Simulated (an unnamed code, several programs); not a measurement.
Mg2TeS as one 4-atom ordering (P-4m2) on the zincblende lattice, relaxed with r2SCAN in the unnamed code (plane waves, PAW): space group P-4m2 (No. 115), tetragonal; conventional cell a = 4.300 Å, c = 6.008 Å, 27.77 Å³ an atom. Around S lie 4 Mg at 2.51 Å; around Mg lie 2 S at 2.51 Å and 2 Te at 2.75 Å; around Te lie 4 Mg at 2.75 Å. The cell was then scaled with its shape and fractional coordinates held, which makes it stiffer than a relaxed compression. Values at 0 K without nuclear motion; spin polarisation is off, and the phase may be a hypothetical one.

```
V (Å³/atom)  E (meV/atom)
     26.101         16.26
     26.934          3.84
     27.767          0.00
     29.433         13.35
```

(1) Pass a cubic E = c₀ + c₁u + c₂u² + c₃u³, with u = V − 27.559 Å³, through these points.

(2) Where is the minimum, and what bulk modulus follows?

(3) Predict the energy and the pressure at the withheld volume, 28.600 Å³.

## Answers

(1) c₀ = 0.22, c₁ = -2.194, c₂ = 5.546, c₃ = -0.3395 (meV and Å³).

(2) dE/du = 0 at u = +0.202, so V₀ = 27.76 Å³. B = V₀ d²E/dV² = 27.76 × (2c₂ + 6c₃u) = 27.76 × 10.681 = 297 meV/Å³, and 1 meV/Å³ is 0.16022 GPa: 48 GPa. A third-order Birch-Murnaghan fit to all five points gives 27.76 Å³ and 47 GPa.

(3) With u = +1.041: E ≈ 3.56 meV and P = −dE/dV ≈ -1.32 GPa. The run gives 3.51 meV and, from its stress, -1.31 GPa.

Time and hardware: 5 of the runs behind this (r2SCAN single point; inputs of 4 atoms) needed 9.2 to 10 s of wall time each (median 9.4 s), on 2 threads of Arm Neoverse V1. Launch command: `dft run input.yaml --threads 2 --pin off --max-ram 2764MiB --backend cpu --events-out ev --progress --plain --runs-dir out`. The hosts were shared, and the unnamed code was a development build.
